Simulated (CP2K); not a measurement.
# GeSiNH6F (SMILES F[SiH2][NH][GeH3]): GFN2-xTB

What is the energy difference between two shapes of GeSiNH6F at GFN2-xTB? 

The results are computed with CP2K 2026.2.

1 further run of the same task is left out (set aside as unsound or not needed).

**1. Starting point**

GeSiNH6F: 10 atoms, total charge 0, spin state singlet. As SMILES, `F[SiH2][NH][GeH3]`. The shape comes from GFN2-xTB, which is rough for such elements, and wasn't checked as a minimum. This is one conformer, not always the lowest.

Bond lengths: F1–Si2 1.605 Å, Si2–N3 1.721 Å, N3–Ge4 1.822 Å, Si2–H5 1.453 Å, Si2–H6 1.458 Å, N3–H7 1.007 Å, Ge4–H8 1.503 Å, Ge4–H9 1.488 Å, Ge4–H10 1.498 Å. Some angles: F1–Si2–N3 104.1°, Si2–N3–Ge4 126.6°, F1–Si2–H5 107.1°, F1–Si2–H6 104.1°, N3–Si2–H5 109.5°, N3–Si2–H6 115.1°, Si2–N3–H7 115.4°, Ge4–N3–H7 115.8°, N3–Ge4–H8 111.1°, N3–Ge4–H9 108.0°.

**2. Energy and gradient at GFN2-xTB**

run.inp

```
&GLOBAL
  PROJECT run
  RUN_TYPE ENERGY_FORCE
  PRINT_LEVEL MEDIUM
&END GLOBAL

&FORCE_EVAL
  METHOD Quickstep
  &DFT
    CHARGE 0
    MULTIPLICITY 1
    &QS
      METHOD XTB
      EPS_DEFAULT 1.0E-10
      &XTB
        GFN_TYPE TBLITE
        &TBLITE
          METHOD GFN2
        &END TBLITE
        CHECK_ATOMIC_CHARGES F
      &END XTB
    &END QS
    &POISSON
      PERIODIC NONE
      POISSON_SOLVER ANALYTIC
    &END POISSON
    &SCF
      SCF_GUESS ATOMIC
      EPS_SCF 1.0E-07
      MAX_SCF 150
      ADDED_MOS 4
      &DIAGONALIZATION
        ALGORITHM STANDARD
      &END DIAGONALIZATION
      &MIXING
        METHOD DIRECT_P_MIXING
        ALPHA 0.4
      &END MIXING
      &SMEAR ON
        METHOD FERMI_DIRAC
        ELECTRONIC_TEMPERATURE [K] 300
      &END SMEAR
    &END SCF
    &PRINT
      &MOMENTS
        PERIODIC F
        REFERENCE COM
        MAX_MOMENT 1
      &END MOMENTS
      &MO ON
        ENERGIES T
        OCCUPATION_NUMBERS T
        NDIGITS 6
        &EACH
          QS_SCF 0
        &END EACH
        ADD_LAST NUMERIC
      &END MO
      &HIRSHFELD OFF
      &END HIRSHFELD
    &END PRINT
  &END DFT
  &SUBSYS
    &CELL
      ABC [angstrom] 14.6 17 15.5
      PERIODIC NONE
    &END CELL
    &COORD
      F     -1.077730     1.696760    -0.638620
      Si    -0.009730     1.492290     0.541600
      N      0.176610    -0.215620     0.645680
      Ge    -0.041280    -1.416110    -0.708110
      H     -0.622180     1.987530     1.762590
      H      1.170430     2.215670     0.082830
      H      0.692220    -0.546090     1.444510
      H      1.029850    -1.256010    -1.750300
      H     -1.383710    -1.191790    -1.310750
      H      0.065510    -2.766630    -0.069430
    &END COORD
    &TOPOLOGY
      &CENTER_COORDINATES
      &END CENTER_COORDINATES
    &END TOPOLOGY
  &END SUBSYS
  &PRINT
    &FORCES ON
    &END FORCES
  &END PRINT
&END FORCE_EVAL
```

On the command line:

```
OMP_NUM_THREADS=1 cp2k.psmp -i run.inp -o run.out
```

The log of the run:

```text
CP2K| version string:                                       CP2K version 2026.2
[...]
 GLOBAL| Method name                                                        CP2K
[...]
 GLOBAL| Run type                                                   ENERGY_FORCE
[...]
                             - Atoms:                                         10
[...]
                             - Spherical basis functions:                     32
[...]
 Number of electrons:                                                         26
[...]
  *** SCF run converged in    20 steps ***
[...]
  Fermi energy:                                                -0.21575969038249
[...]
 TB_DIPOLE| Moment [Debye]          1.25422677      -0.36687700       1.15194237
 TB_DIPOLE| Derivative [a.u.]       0.00000000       0.00000000       0.00000000
[...]
 ENERGY| Total FORCE_EVAL ( QS ) energy [hartree]            -14.459199349287786
 FORCES| Atomic forces [hartree/bohr]
 FORCES|   Atom     x               y               z               |f|
 FORCES|      1  5.52649367E-06 -6.62265459E-05 -4.08030883E-05   7.79832644E-05
 FORCES|      2  1.15255029E-04 -1.12478985E-04 -2.85690060E-04   3.27954347E-04
 FORCES|      3  8.93070569E-05  9.71150351E-05 -5.12458768E-06   1.32035381E-04
 FORCES|      4  1.40916762E-04 -2.85623948E-05  7.17147663E-05   1.60674677E-04
 FORCES|      5 -2.03165901E-04  1.01366403E-04  3.56315660E-04   4.22507255E-04
 FORCES|      6  7.31075388E-05 -2.75832964E-05 -3.85080498E-05   8.71115398E-05
 FORCES|      7 -4.84065730E-05 -1.93073857E-05  4.36235721E-05   6.79631334E-05
 FORCES|      8 -4.02192832E-05  3.54920163E-05 -5.76873362E-05   7.87724744E-05
 FORCES|      9 -1.29894000E-04  4.19117757E-05 -6.31974964E-05   1.50409347E-04
 FORCES|     10 -2.42712366E-06 -2.17266221E-05  1.93566197E-05   2.91995850E-05
 FORCES| Sum     3.85484694E-17 -8.70072243E-18 -5.85469173E-17
 FORCES| Total atomic force                                       7.06358874E-17
[...]
```

It took 1.5 s on 1 thread of Intel Xeon Platinum 8175M at 2.50GHz (Skylake/Cascade Lake), shared host; peak memory 0.19 GiB.

**3. The distorted shape at the same level**

calc.inp

```
&global
  project calc
  run_type ENERGY_FORCE
  print_level MEDIUM
&end global
&force_eval
  method QS
  &dft
    # Quickstep
    &qs
      method XTB
      eps_default 1.0E-10
      &xtb
        gfn_type TBLITE
        &tblite
          method GFN2
        &end tblite
        check_atomic_charges F
      &end xtb
    &end qs
    &poisson
      periodic NONE
      poisson_solver ANALYTIC
    &end poisson
    # SCF settings
    &scf
      scf_guess ATOMIC
      eps_scf 1.0E-07
      max_scf 150
      added_mos 4
      &diagonalization
        algorithm STANDARD
      &end diagonalization
      &mixing
        method DIRECT_P_MIXING
        alpha 0.4
      &end mixing
      &smear ON
        method FERMI_DIRAC
        electronic_temperature [K] 300
      &end smear
    &end scf
    &print
      &moments
        periodic F
        reference COM
        max_moment 1
      &end moments
      &mo ON
        energies T
        occupation_numbers T
        ndigits 6
        &each
          qs_scf 0
        &end each
        add_last NUMERIC
      &end mo
      &hirshfeld OFF
      &end hirshfeld
    &end print
  &end dft
  # atoms, cell and kinds
  &subsys
    &cell
      abc 14.5 17 15.6
      periodic NONE
    &end cell
    &coord
      F     -1.094030     1.692736    -0.633991
      Si    -0.002706     1.499274     0.554534
      N      0.189751    -0.239960     0.584526
      Ge    -0.072091    -1.416750    -0.692642
      H     -0.604814     1.966951     1.766000
      H      1.176165     2.216892     0.081546
      H      0.682866    -0.567351     1.460222
      H      1.051938    -1.262201    -1.792946
      H     -1.372849    -1.189288    -1.311717
      H      0.076707    -2.778148    -0.068556
    &end coord
    &topology
      &center_coordinates
      &end center_coordinates
    &end topology
  &end subsys
  &print
    &forces ON
    &end forces
  &end print
&end force_eval
```

On the command line:

```
OMP_NUM_THREADS=1 cp2k.psmp calc.inp > calc.out
```

The log of the run:

```text
CP2K| version string:                                       CP2K version 2026.2
[...]
 GLOBAL| Method name                                                        CP2K
[...]
 GLOBAL| Run type                                                   ENERGY_FORCE
[...]
                             - Atoms:                                         10
[...]
                             - Spherical basis functions:                     32
[...]
 Number of electrons:                                                         26
[...]
  *** SCF run converged in    20 steps ***
[...]
  Fermi energy:                                                -0.22510882350693
[...]
 TB_DIPOLE| Moment [Debye]          1.04306587       0.06359100       1.65669114
 TB_DIPOLE| Derivative [a.u.]       0.00000000       0.00000000       0.00000000
[...]
 ENERGY| Total FORCE_EVAL ( QS ) energy [hartree]            -14.453378053658586
 FORCES| Atomic forces [hartree/bohr]
 FORCES|   Atom     x               y               z               |f|
 FORCES|      1  6.67969851E-03  1.59510049E-04  7.80962022E-03   1.02778394E-02
 FORCES|      2 -1.79179483E-03 -1.49421260E-02 -1.83208528E-02   2.37093084E-02
 FORCES|      3  1.69375587E-02  2.00373985E-02  4.92507492E-02   5.58033559E-02
 FORCES|      4  2.03934181E-02 -1.64324320E-02 -2.39166704E-02   3.54672165E-02
 FORCES|      5 -3.71905136E-03  2.22818307E-03  7.34118164E-03   8.52578974E-03
 FORCES|      6 -7.95297285E-04 -3.74145677E-04  5.78209024E-04   1.05204963E-03
 FORCES|      7 -1.49889834E-02  8.48626735E-03 -2.82951571E-02   3.31255532E-02
 FORCES|      8 -1.14551459E-02 -2.16181547E-03  1.01646144E-02   1.54665187E-02
 FORCES|      9 -9.96553053E-03  1.25445051E-03 -4.06585332E-03   1.08358944E-02
 FORCES|     10 -1.29487208E-03  1.74470974E-03 -5.45840905E-04   2.24023394E-03
 FORCES| Sum     8.89045781E-18 -2.60208521E-17 -1.03432887E-16
 FORCES| Total atomic force                                       1.07025638E-16
[...]
```

Wall time 1.5 s (1 thread of Intel Xeon Platinum 8175M at 2.50GHz (Skylake/Cascade Lake), shared host); peak memory 0.19 GiB.

**4. Summary of results**

At GFN2-xTB:

```
                                                  quantity         value
                                 first shape: total energy  -14.45920 Eh
    first shape: dipole moment (from atomic charges alone)        1.74 D
                                  first shape: HOMO energy     -10.51 eV
                                  first shape: LUMO energy      -4.98 eV
                                first shape: HOMO–LUMO gap       5.54 eV
                     first shape: largest force on an atom    0.022 eV/Å
                             distorted shape: total energy  -14.45338 Eh
distorted shape: dipole moment (from atomic charges alone)        1.96 D
                              distorted shape: HOMO energy     -10.50 eV
                              distorted shape: LUMO energy      -5.23 eV
                            distorted shape: HOMO–LUMO gap       5.27 eV
                 distorted shape: largest force on an atom    2.870 eV/Å
                    energy change with the atoms displaced      0.158 eV
```

With the atoms displaced the energy rises by 0.16 eV (3.7 kcal/mol). The dipole (first shape) comes from point charges on the atoms alone, without atomic dipoles, so it is partial. The dipole (distorted shape) comes from point charges on the atoms alone, without atomic dipoles, so it is partial.
